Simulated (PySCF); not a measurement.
# CISD/STO-3G run of KLi (Lithium Potassium)

What is the vertical ionisation energy of KLi (Lithium Potassium) at CISD/STO-3G? The job is set up through a Python script.

Program for the calculation: PySCF 2.14.0.

7 further runs of the same task are left out: 1 that didn't finish, 6 set aside as unsound or not needed.

## 1. The system as given

The species is KLi (2 atoms), meant as a singlet with charge 0. As SMILES, `[Li][K]`. Geometry: the measured bond length.

Bond lengths: Li1–K2 3.270 Å.

## 2. The energy at CISD/STO-3G

File job.py:

```python
from pyscf import gto, scf, ci

molecule = gto.M(
    atom='Li 0.000000 0.000000 0.000000; K 0.000000 0.000000 3.270000',
    basis='sto-3g',
    spin=0,
    max_memory=1860,
    verbose=3,
    charge=0,
)

mf = scf.RHF(molecule)
mf.conv_tol = 1e-10
mf.kernel()
if not mf.converged:
    mf = mf.newton().run(mf.mo_coeff, mf.mo_occ)

cisd = ci.CISD(mf, frozen=5)
cisd.kernel()
e_final = cisd.e_tot
print(f'total energy: {e_final:.8f} hartree')
```

Run with:

```
OMP_NUM_THREADS=1 python job.py
```

The log of the run:

```text
converged SCF energy = -600.424446379389
E(RCISD) = -600.4664366437228  E_corr = -0.04199026433389825
total energy: -600.46643664 hartree
```

Wall time 1.1 s (1 thread of Intel Xeon Platinum 8488C (Sapphire Rapids), shared host); peak memory 0.1 GiB.

## 3. The doublet cation, same level

File calc.py:

```python
from pyscf import gto, scf, ci

molecule = gto.Mole()
molecule.atom = [
    ('Li', (0.000000, 0.000000, 0.000000)),
    ('K', (0.000000, 0.000000, 3.270000)),
]
molecule.verbose = 3
molecule.spin = 1
molecule.charge = 1
molecule.max_memory = 1860
molecule.basis = 'sto-3g'
molecule.build()

mf = scf.UHF(molecule)
mf.conv_tol = 1e-10
mf.kernel()
if not mf.converged:
    mf = mf.newton().run(mf.mo_coeff, mf.mo_occ)

cisd = ci.CISD(mf, frozen=5)
cisd.kernel()
e_tot = cisd.e_tot
print(f'total energy: {e_tot:.8f} hartree')
```

Run with:

```
OMP_NUM_THREADS=1 python calc.py
```

The log of the run:

```text
converged SCF energy = -600.341885899225  <S^2> = 0.75005668  2S+1 = 2.0000567
E(UCISD) = -600.3561410857905  E_corr = -0.01425518656596953
total energy: -600.35614109 hartree
```

Wall time 0.71 s (1 thread of Intel Xeon Platinum 8488C (Sapphire Rapids), shared host); peak memory 0.1 GiB.

## 4. Summary of results

At CISD/STO-3G, 5 core orbitals frozen:

```
                                                                  quantity          value
                                                 singlet KLi: total energy  -600.46644 Eh
                         singlet KLi: dipole moment (Hartree–Fock density)         6.28 D
                          singlet KLi: HOMO energy (Hartree–Fock orbitals)       -2.54 eV
                          singlet KLi: LUMO energy (Hartree–Fock orbitals)        3.64 eV
                        singlet KLi: HOMO–LUMO gap (Hartree–Fock orbitals)        6.17 eV
                  singlet KLi: correlation energy (5 core orbitals frozen)      -42.0 mEh
                                              doublet cation: total energy  -600.35614 Eh
doublet cation: HOMO energy (Hartree–Fock orbitals) (highest over α and β)       -9.71 eV
 doublet cation: LUMO energy (Hartree–Fock orbitals) (lowest over α and β)       -2.08 eV
               doublet cation: correlation energy (5 core orbitals frozen)      -14.3 mEh
                         doublet cation: ⟨S²⟩ of the reference determinant          0.750
                        vertical ionisation energy (to the doublet cation)       3.001 eV
```

The vertical ionisation energy comes to 3.00 eV (69 kcal/mol). In a minimal basis such a difference can be off by several eV, whatever the method.
